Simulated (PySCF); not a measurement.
# C₃H₁₀BClN+: runs on many settings

Which settings matter for C₃H₁₀BClN+ (`C[N+](C)(C)BCl`), and how do bad ones show?

Programs: PySCF 2.14.0, with density-fitted response routines of our own. Each step states its level of theory. These are calculated values for one molecule in the gas phase, unless marked as measured. Atoms count from 0, in the outputs and in this text.

## Step 1: The starting structure

16 atoms, charge 1, multiplicity 1; geometry from: GFN2-xTB.

Bonds of the start (Å): C0–N1 1.48, N1–C2 1.48, N1–C3 1.48, N1–B4 1.56, B4–Cl5 1.65, C0–H6 1.09, C0–H7 1.09, C0–H8 1.09, C2–H9 1.09, C2–H10 1.09, C2–H11 1.09, C3–H12 1.09, C3–H13 1.09, C3–H14 1.09, B4–H15 1.17.

## Step 2: Spin-spin couplings: PW91/ANO-RCC-VDZP

What the job is given:

```
{"job": {"kind": "j", "xc": "PW91", "basis": "ANO-RCC-VDZP", "scf": {"damp": 0.2, "conv": 1e-08}}, "charge": 1, "multiplicity": 1}
C     -0.977054     0.624814    -0.851884
N      0.014621     0.039611     0.078248
C      1.153241    -0.485415    -0.708693
C     -0.620100    -1.085480     0.797603
B      0.522954     1.142458     1.065288
Cl     1.259135     2.482093     0.444751
H     -1.821716     1.025129    -0.294408
H     -1.338861    -0.141962    -1.536358
H     -0.525942     1.428593    -1.429207
H      1.615167     0.313230    -1.284698
H      0.804136    -1.258476    -1.392787
H      1.900203    -0.915586    -0.044171
H     -1.470215    -0.730893     1.376155
H      0.092952    -1.548655     1.475965
H     -0.967164    -1.835382     0.087606
H      0.351043     0.954867     2.205179
```

Method: PW91/ANO-RCC-VDZP indirect spin-spin coupling, non-relativistic, gas phase.

Started as:

```console
$ OMP_NUM_THREADS=1 python probes_run.py task.json out
```

One launch serves the whole session: the jobs run in the order shown.

Output:

```text
damping 0.20 in the first 6 cycles
final grid: 121296 points
cycle   1  E = -659.4654441826  dE =  6.751e-01  |g| = 4.384e-01  |ddm| = 5.190e+00
cycle   2  E = -659.4609146078  dE =  4.530e-03  |g| = 4.906e-01  |ddm| = 7.981e-01
cycle   3  E = -659.4249242849  dE =  3.599e-02  |g| = 6.380e-01  |ddm| = 8.783e-01
cycle   4  E = -659.3320256184  dE =  9.290e-02  |g| = 9.302e-01  |ddm| = 1.239e+00
cycle   5  E = -659.1501974333  dE =  1.818e-01  |g| = 1.253e+00  |ddm| = 1.843e+00
cycle   6  E = -657.3960600678  dE =  1.754e+00  |g| = 3.130e+00  |ddm| = 3.591e+00
cycle   7  E = -649.5899209303  dE =  7.806e+00  |g| = 4.902e+00  |ddm| = 1.038e+01
cycle   8  E = -659.3049265167  dE = -9.715e+00  |g| = 8.497e-01  |ddm| = 9.907e+00
cycle   9  E = -659.3851565343  dE = -8.023e-02  |g| = 7.219e-01  |ddm| = 1.438e+00
cycle  10  E = -659.5084619916  dE = -1.233e-01  |g| = 1.193e-01  |ddm| = 6.672e-01
cycle  11  E = -659.5119415605  dE = -3.480e-03  |g| = 5.123e-02  |ddm| = 1.608e-01
cycle  12  E = -659.5124161928  dE = -4.746e-04  |g| = 2.127e-02  |ddm| = 5.953e-02
cycle  13  E = -659.5125462752  dE = -1.301e-04  |g| = 6.512e-03  |ddm| = 2.783e-02
cycle  14  E = -659.5125571302  dE = -1.085e-05  |g| = 9.102e-04  |ddm| = 6.606e-03
cycle  15  E = -659.5125573592  dE = -2.291e-07  |g| = 2.104e-04  |ddm| = 1.133e-03
cycle  16  E = -659.5125573700  dE = -1.080e-08  |g| = 5.611e-05  |ddm| = 2.372e-04
cycle  17  E = -659.5125573708  dE = -7.776e-10  |g| = 1.898e-05  |ddm| = 6.776e-05
converged SCF energy = -659.5125573708

Indirect spin-spin couplings (Hz)
  i      j    bonds     total        FC       PSO       DSO        SD
  0 C    1 N    1    -12.492   -11.412    -0.184    -0.114    -0.781
  0 C    2 C    2     -1.114    -0.955    -0.170     0.011         -
  0 C    3 C    2     -0.756    -0.560    -0.203     0.007         -
  0 C    4 B    2     -2.399    -2.349    -0.010     0.050    -0.090
  0 C    6 H    1    111.594   110.404     0.386     0.803         -
  0 C    7 H    1    121.378   120.242     0.327     0.809         -
  0 C    8 H    1    115.114   113.943     0.327     0.844         -
  0 C    9 H    3      2.040     1.979    -0.017     0.077         -
  0 C   10 H    3      3.214     3.190    -0.022     0.047         -
  0 C   11 H    3      9.627     9.783     0.356    -0.513         -
  0 C   12 H    3      1.988     1.946     0.004     0.039         -
  0 C   13 H    3      9.319     9.465     0.371    -0.518         -
  0 C   14 H    3      2.588     2.561    -0.021     0.049         -
  0 C   15 H    3      0.143     0.209     0.173    -0.239         -
  1 N    2 C    1    -12.475   -11.394    -0.184    -0.114    -0.782
  1 N    3 C    1    -13.835   -12.783    -0.152    -0.111    -0.789
  1 N    4 B    1    -24.365   -24.903     0.966    -0.155    -0.274
  1 N    6 H    2     -1.010    -0.913    -0.113    -0.007     0.023
  1 N    7 H    2      0.736     0.839    -0.114     0.002     0.009
  1 N    8 H    2     -0.235    -0.072    -0.150    -0.016     0.003
  1 N    9 H    2     -0.245    -0.083    -0.150    -0.016     0.004
  1 N   10 H    2      0.738     0.842    -0.114     0.002     0.009
  1 N   11 H    2     -1.010    -0.913    -0.113    -0.007     0.023
  1 N   12 H    2     -0.332    -0.221    -0.117     0.002     0.003
  1 N   13 H    2     -0.317    -0.205    -0.117     0.002     0.003
  1 N   14 H    2      0.673     0.775    -0.124     0.008     0.014
  1 N   15 H    2     -8.159    -8.253     0.142    -0.048    -0.001
  2 C    3 C    2     -0.748    -0.552    -0.203     0.007         -
  2 C    4 B    2     -2.395    -2.344    -0.010     0.050    -0.090
  2 C    6 H    3      9.634     9.791     0.356    -0.513         -
  2 C    7 H    3      3.205     3.181    -0.022     0.046         -
  2 C    8 H    3      2.044     1.983    -0.017     0.078         -
  2 C    9 H    1    115.138   113.968     0.327     0.843         -
  2 C   10 H    1    121.376   120.240     0.326     0.809         -
  2 C   11 H    1    111.612   110.423     0.386     0.803         -
  2 C   12 H    3      9.333     9.480     0.371    -0.518         -
  2 C   13 H    3      2.036     1.992     0.003     0.041         -
  2 C   14 H    3      2.561     2.535    -0.020     0.046         -
  2 C   15 H    3      0.140     0.205     0.172    -0.238         -
  3 C    4 B    2     -1.598    -1.542    -0.072     0.040    -0.025
  3 C    6 H    3      1.771     1.757    -0.014     0.027         -
  3 C    7 H    3      2.677     2.652    -0.027     0.053         -
  3 C    8 H    3      9.121     9.264     0.365    -0.508         -
  3 C    9 H    3      9.126     9.270     0.364    -0.508         -
  3 C   10 H    3      2.684     2.659    -0.028     0.053         -
  3 C   11 H    3      1.781     1.767    -0.014     0.027         -
  3 C   12 H    1    114.623   113.487     0.372     0.764         -
  3 C   13 H    1    114.641   113.506     0.372     0.764         -
  3 C   14 H    1    118.239   117.095     0.366     0.778         -
  3 C   15 H    3      4.342     4.235    -0.064     0.171         -
  4 B    6 H    3      0.513     0.311    -0.066     0.244     0.025
  4 B    7 H    3      4.542     4.595     0.461    -0.541     0.027
  4 B    8 H    3      0.696     0.727    -0.138     0.142    -0.035
  4 B    9 H    3      0.702     0.730    -0.138     0.144    -0.035
  4 B   10 H    3      4.554     4.606     0.461    -0.541     0.027
  4 B   11 H    3      0.511     0.309    -0.066     0.243     0.025
  4 B   12 H    3      2.369     2.374    -0.173     0.196    -0.029
  4 B   13 H    3      2.323     2.329    -0.171     0.193    -0.029
  4 B   14 H    3     10.603    10.710     0.407    -0.522     0.007
  4 B   15 H    1    156.987   155.929    -1.144     1.184     1.018
  6 H    7 H    2    -18.294   -17.924     1.916    -2.287         -
  6 H    8 H    2    -17.716   -17.459     1.899    -2.156         -
  6 H    9 H    4     -0.191     0.161     1.294    -1.646         -
  6 H   10 H    4     -0.711    -0.338     1.326    -1.700         -
  6 H   11 H    4      4.060     4.498     1.631    -2.068         -
  6 H   13 H    4     -0.276     0.098     1.316    -1.690         -
  7 H    8 H    2    -17.915   -17.602     1.877    -2.189         -
  7 H   10 H    4      0.264    -0.236    -1.145     1.644         -
  7 H   11 H    4     -0.713    -0.340     1.326    -1.699         -
  7 H   13 H    4     -0.418    -0.034     1.321    -1.705         -
  7 H   15 H    4     -0.208     0.165     1.244    -1.617         -
  8 H    9 H    4      0.234    -0.431    -1.223     1.888         -
  8 H   11 H    4     -0.187     0.165     1.294    -1.647         -
  8 H   12 H    4     -0.169     0.176     1.318    -1.663         -
  8 H   13 H    4      4.466     4.894     1.622    -2.050         -
  8 H   14 H    4     -0.384    -0.046     1.288    -1.626         -
  8 H   15 H    4     -0.490    -0.059     0.902    -1.333         -
  9 H   10 H    2    -17.932   -17.619     1.878    -2.191         -
  9 H   11 H    2    -17.727   -17.469     1.899    -2.157         -
  9 H   12 H    4      4.469     4.898     1.621    -2.050         -
  9 H   14 H    4     -0.386    -0.047     1.288    -1.627         -
  9 H   15 H    4     -0.486    -0.057     0.900    -1.329         -
 10 H   11 H    2    -18.313   -17.942     1.915    -2.286         -
 10 H   12 H    4     -0.410    -0.025     1.324    -1.709         -
 10 H   15 H    4     -0.217     0.156     1.243    -1.616         -
 11 H   12 H    4     -0.270     0.103     1.313    -1.686         -
 12 H   13 H    2    -18.160   -17.750     1.970    -2.380         -
 12 H   14 H    2    -17.740   -17.318     1.944    -2.366         -
 12 H   15 H    4      0.270    -0.175    -0.628     1.073         -
 13 H   14 H    2    -17.728   -17.305     1.944    -2.367         -
 13 H   15 H    4      0.268    -0.174    -0.622     1.064         -
 14 H   15 H    4      0.252     0.535     1.220    -1.504         -
```

Run time: 79 s. Hardware: 1 thread of Arm Neoverse V1, shared host.

The basis is not made for couplings: without tight functions at the nuclei these values are rough.

A choice of the couplings up to four bonds, sorted by the number of bonds, with means over like pairs; isotopes 11B, 13C, 1H, 15N:

```
  pair  bonds  J (Hz)  Fermi contact (Hz)
B4–H15      1   157.0               155.9
 C0–H6      1   116.0               114.8
 N1–B4      1   -24.4               -24.9
 C0–N1      1   -12.9               -11.9
 H6–H7      2   -17.9               -17.6
N1–H15      2    -8.2                -8.3
 C0–B4      2    -2.1                -2.1
 C0–H9      3     4.7                 4.7
 B4–H6      3     3.0                 3.0
C0–H15      3     1.5                 1.5
```

Means hide unlike values in this fixed geometry: C0–H9 from 1.8 to 9.6 Hz; B4–H6 from 0.5 to 10.6 Hz; C0–H15 from 0.1 to 4.3 Hz. They hold only if the pairs exchange fast.

The spin-dipole term was solved for some atoms only; pairs without it lack that part.

The response was solved for the nuclei of B, C, H, N alone, so couplings that need other nuclei can be missing.

Quadrupole couplings from the field gradients of the same density:

```
atom  isotope  eQq/h (MHz)     η
 Cl5     35Cl         34.7  0.88
  B4      11B        3.939  0.62
  N1      14N       -1.428  0.22
```

## Step 3: Shielding tensors: PBE0/aug-cc-pVDZ

The job, as its differences from that of step 2:

```diff
@@ -1,2 +1,2 @@
-{"job": {"kind": "j", "xc": "PW91", "basis": "ANO-RCC-VDZP", "scf": {"damp": 0.2, "conv": 1e-08}}, "charge": 1, "multiplicity": 1}
+{"job": {"kind": "nmr", "xc": "PBE0", "basis": "aug-cc-pVDZ", "pop": false, "grid": 3, "scf": {"conv": 1e-08}}, "charge": 1, "multiplicity": 1}
 C     -0.977054     0.624814    -0.851884
```

With the program's defaults for keys left out, this is: GIAO PBE0/aug-cc-pVDZ NMR shielding, non-relativistic, gas phase.

Output:

```text
final grid: 187264 points
cycle   1  E = -659.5165905004  dE =  8.997e-01  |g| = 3.810e-01  |ddm| = 1.169e+01
cycle   2  E = -659.4817156447  dE =  3.487e-02  |g| = 5.666e-01  |ddm| = 2.139e+00
cycle   3  E = -659.5538514329  dE = -7.214e-02  |g| = 3.738e-02  |ddm| = 1.277e+00
cycle   4  E = -659.5541199699  dE = -2.685e-04  |g| = 1.766e-02  |ddm| = 1.392e-01
cycle   5  E = -659.5541979142  dE = -7.794e-05  |g| = 4.161e-03  |ddm| = 4.903e-02
cycle   6  E = -659.5542023570  dE = -4.443e-06  |g| = 3.798e-04  |ddm| = 9.872e-03
cycle   7  E = -659.5542023953  dE = -3.826e-08  |g| = 1.010e-04  |ddm| = 1.354e-03
cycle   8  E = -659.5542023982  dE = -2.962e-09  |g| = 1.802e-05  |ddm| = 2.986e-04
converged SCF energy = -659.5542023982

GIAO shielding tensors (ppm)
atom      isotropic    diamagn.    paramagn.     s11        s22        s33       span
  0 C      150.443     178.842     -28.398    121.330    136.679    193.321     71.991
  1 N      209.450     244.991     -35.540    184.848    216.198    227.305     42.456
  2 C      150.429     178.934     -28.505    121.329    136.616    193.341     72.013
  3 C      146.697     178.454     -31.757    119.232    128.104    192.755     73.524
  4 B       54.986     213.010    -158.024      0.454     65.991     98.513     98.059
  5 Cl     666.833    1148.284    -481.451    299.108    677.513   1023.878    724.770
  6 H       28.829      24.523       4.306     25.251     25.635     35.600     10.349
  7 H       28.802      22.713       6.089     25.403     26.623     34.380      8.977
  8 H       28.430      26.125       2.305     23.551     28.074     33.665     10.114
  9 H       28.433      26.115       2.318     23.559     28.068     33.674     10.115
 10 H       28.795      22.678       6.117     25.403     26.609     34.374      8.971
 11 H       28.828      24.553       4.275     25.248     25.635     35.601     10.352
 12 H       28.378      23.342       5.035     24.754     25.481     34.898     10.144
 13 H       28.380      23.304       5.076     24.754     25.485     34.902     10.148
 14 H       28.757      22.526       6.231     25.202     26.741     34.329      9.127
 15 H       25.262      16.911       8.352     22.570     25.469     27.748      5.178
```

Wall time 43 s (1 thread of Arm Neoverse V1, shared host); peak memory 0.86 GiB.

Shifts follow as δ = σ(reference) − σ, with reference shieldings (ppm) from runs at the same level and on the same kind of geometry: 1H TMS 31.86, 13C TMS 197.4, 15N NH3 271.6, 11B BF3·OEt2 109.8. The references are single molecules in the gas phase, so shifts against H2O, NH3, PH3, H3PO4 or CFCl3 are not on the usual liquid scales and can be off by tens of ppm. Atoms listed in one row are averaged.

```
                         atoms                              environment  σ (ppm)  δ (ppm)
                    C0, C2, C3                methyl carbon bonded to N    149.2     48.2
                           H15      hydrogen on a boron bonded to Cl, N    25.26     6.60
H6, H7, H8, H9, H10 and 4 more  hydrogen on a methyl carbon bonded to N    28.63     3.23
                            N1                        ammonium nitrogen    209.5     62.1
                            B4                 boron bonded to Cl, N, H     55.0     54.8
                           Cl5                     chlorine bonded to B      667        –
```

Orbitals, density, ELF and potential are computed afterwards from the orbital file.

Frontier orbitals at PBE0/aug-cc-pVDZ, with the share of their density that lies nearest to each atom:

```
orbital  energy (eV)                      lies on
   HOMO       -13.97   Cl5 66 %; H15 14 %; N1 7 %
   LUMO        -6.60  B4 53 %; Cl5 18 %; H15 13 %
```

ELF in a plane through or near 6 of the atoms.

Ten even steps from ' ' (0.00) to '@' (1.00):
```
                                                        
                                                        
                          ..                            
                      ##@@@@@@++                        
        ::==**++..  ::@@@@@@@@@@::                      
      ::++%%%%%%++::--@@@@@@@@##                        
      ==##%%**++####--..++@@%%..  ......                
    ..==####++##::%%--@@====::  ..==++--..              
      ==##%%==::**##++++%%%%##++==--++++..              
      ::++%%%%%%**--  ++##--::@@##++::**++::            
        ::++**++..    --**==--##**##@@@@@@%%::          
                        ..==--..  **@@@@@@@@==          
                                    ##@@@@##            
                                      ....              
                                                        
                                                        
                                                        
                                                        
                                                        
                                                        
```
The map spans 10.2 Å across and 10.0 Å up, centred on the molecule. Atoms in the plane (x, y in Å): N1 (0.0, 0.1), C3 (1.4, 0.4), B4 (-0.9, 1.4), Cl5 (-2.5, 1.3), H14 (2.0, -0.5), H15 (-0.3, 2.4).

log10 of the density (e/Å³) in the same plane.

Values, 10 rows by 14 columns:
```
-4.0 -4.0 -4.0 -4.0 -4.0 -4.0 -4.0 -4.0 -4.0 -4.0 -4.0 -4.0 -4.0 -4.0
-4.0 -4.0 -3.9 -3.4 -3.4 -3.0 -2.6 -2.7 -3.2 -4.0 -4.0 -4.0 -4.0 -4.0
-4.0 -2.9 -2.0 -1.4 -1.4 -1.2 -0.4 -0.7 -1.9 -2.7 -3.2 -4.0 -4.0 -4.0
-3.5 -2.1 -0.8  0.3  0.1 -0.1  0.1 -0.5 -1.3 -1.3 -1.9 -2.8 -4.0 -4.0
-3.5 -2.1 -0.8  0.4  0.2 -0.2  0.1  0.0 -0.1  0.2 -0.9 -2.2 -3.5 -4.0
-4.0 -2.8 -1.8 -1.1 -1.1 -1.1  0.1  0.6 -0.1  0.3 -0.4 -1.9 -3.2 -4.0
-4.0 -4.0 -3.6 -2.7 -1.9 -1.4 -1.1 -1.0 -1.4 -1.2 -1.5 -2.5 -3.7 -4.0
-4.0 -4.0 -4.0 -3.6 -2.9 -2.4 -2.0 -1.9 -2.2 -2.8 -3.3 -4.0 -4.0 -4.0
-4.0 -4.0 -4.0 -4.0 -4.0 -3.8 -3.4 -3.2 -3.5 -4.0 -4.0 -4.0 -4.0 -4.0
-4.0 -4.0 -4.0 -4.0 -4.0 -4.0 -4.0 -4.0 -4.0 -4.0 -4.0 -4.0 -4.0 -4.0
```
The map spans 10.2 Å across and 10.0 Å up, centred on the molecule. Atoms in the plane (x, y in Å): N1 (0.0, 0.1), C3 (1.4, 0.4), B4 (-0.9, 1.4), Cl5 (-2.5, 1.3), H14 (2.0, -0.5), H15 (-0.3, 2.4).

On the surface of density 0.002 e/bohr³ the electrostatic potential runs from 3.54 V near Cl5 to 6.21 V near B4.

## Step 4: NMR shieldings: B3LYP/pcSseg-0

The job, as its differences from that of step 3:

```diff
@@ -1,2 +1,2 @@
-{"job": {"kind": "nmr", "xc": "PBE0", "basis": "aug-cc-pVDZ", "pop": false, "grid": 3, "scf": {"conv": 1e-08}}, "charge": 1, "multiplicity": 1}
+{"job": {"kind": "nmr", "xc": "B3LYP", "basis": "pcSseg-0", "pop": false, "gauge": [0, 0, 50], "scf": {"max_cycle": 55}}, "charge": 1, "multiplicity": 1}
 C     -0.977054     0.624814    -0.851884
```

With the program's defaults for keys left out, this is: common gauge origin B3LYP/pcSseg-0 NMR shielding, non-relativistic, gas phase.

Output:

```text
final grid: 121296 points
cycle   1  E = -658.9386873777  dE =  7.635e-01  |g| = 3.866e-01  |ddm| = 3.541e+00
cycle   2  E = -658.8891392833  dE =  4.955e-02  |g| = 6.299e-01  |ddm| = 1.402e+00
cycle   3  E = -658.9825605645  dE = -9.342e-02  |g| = 3.408e-02  |ddm| = 7.098e-01
cycle   4  E = -658.9827941553  dE = -2.336e-04  |g| = 1.749e-02  |ddm| = 6.485e-02
cycle   5  E = -658.9828694278  dE = -7.527e-05  |g| = 4.051e-03  |ddm| = 2.677e-02
cycle   6  E = -658.9828738087  dE = -4.381e-06  |g| = 7.914e-04  |ddm| = 5.539e-03
cycle   7  E = -658.9828739676  dE = -1.589e-07  |g| = 2.627e-04  |ddm| = 1.178e-03
cycle   8  E = -658.9828739854  dE = -1.786e-08  |g| = 3.251e-05  |ddm| = 3.486e-04
cycle   9  E = -658.9828739857  dE = -2.569e-10  |g| = 3.483e-06  |ddm| = 4.499e-05
converged SCF energy = -658.9828739857

GIAO shielding tensors (ppm)
atom      isotropic    diamagn.    paramagn.     s11        s22        s33       span
  0 C     -946.874   -1373.493     426.619  -1982.776  -1647.102    789.255   2772.031
  1 N      577.690     762.145    -184.455   -193.949    940.600    986.419   1180.368
  2 C     -778.526   -1099.224     320.698  -1846.745  -1400.645    911.811   2758.556
  3 C     1002.885    1705.307    -702.422   -577.787   1370.596   2215.845   2793.632
  4 B     2183.477    2900.710    -717.233     31.566   3198.197   3320.669   3289.103
  5 Cl    1017.151    1181.608    -164.457   -297.665   1634.460   1714.659   2012.324
  6 H      461.364     774.701    -313.337  -1573.195    649.224   2308.063   3881.258
  7 H    -1790.851   -3063.533    1272.682  -3343.736  -2674.805    645.987   3989.723
  8 H    -1925.775   -3086.170    1160.395  -3310.307  -2894.946    427.927   3738.234
  9 H    -1806.373   -2894.555    1088.181  -3158.312  -2774.430    513.622   3671.933
 10 H    -1699.921   -2905.027    1205.107  -3249.676  -2563.148    713.063   3962.739
 11 H      754.350    1269.412    -515.062  -1345.892   1084.598   2524.344   3870.237
 12 H     1527.057    2582.281   -1055.224   -670.304   2259.844   2991.631   3661.935
 13 H     1705.722    2887.911   -1182.189   -537.544   2531.672   3123.037   3660.581
 14 H     -781.252   -1325.975     544.722  -2496.292  -1247.296   1399.831   3896.124
 15 H     2564.165    3982.924   -1418.759     57.911   3594.991   4039.593   3981.683
```

It took 3.2 s on 1 thread of Arm Neoverse V1, shared host.

The run ended normally, but its values are not to be used for the molecule: a common gauge origin replaces GIAOs, so the shieldings depend on where the origin lies. Its shieldings differ from those of step 3 (PBE0/aug-cc-pVDZ) by up to 2539 ppm (H15).

(Continued in part 2 of 2.)
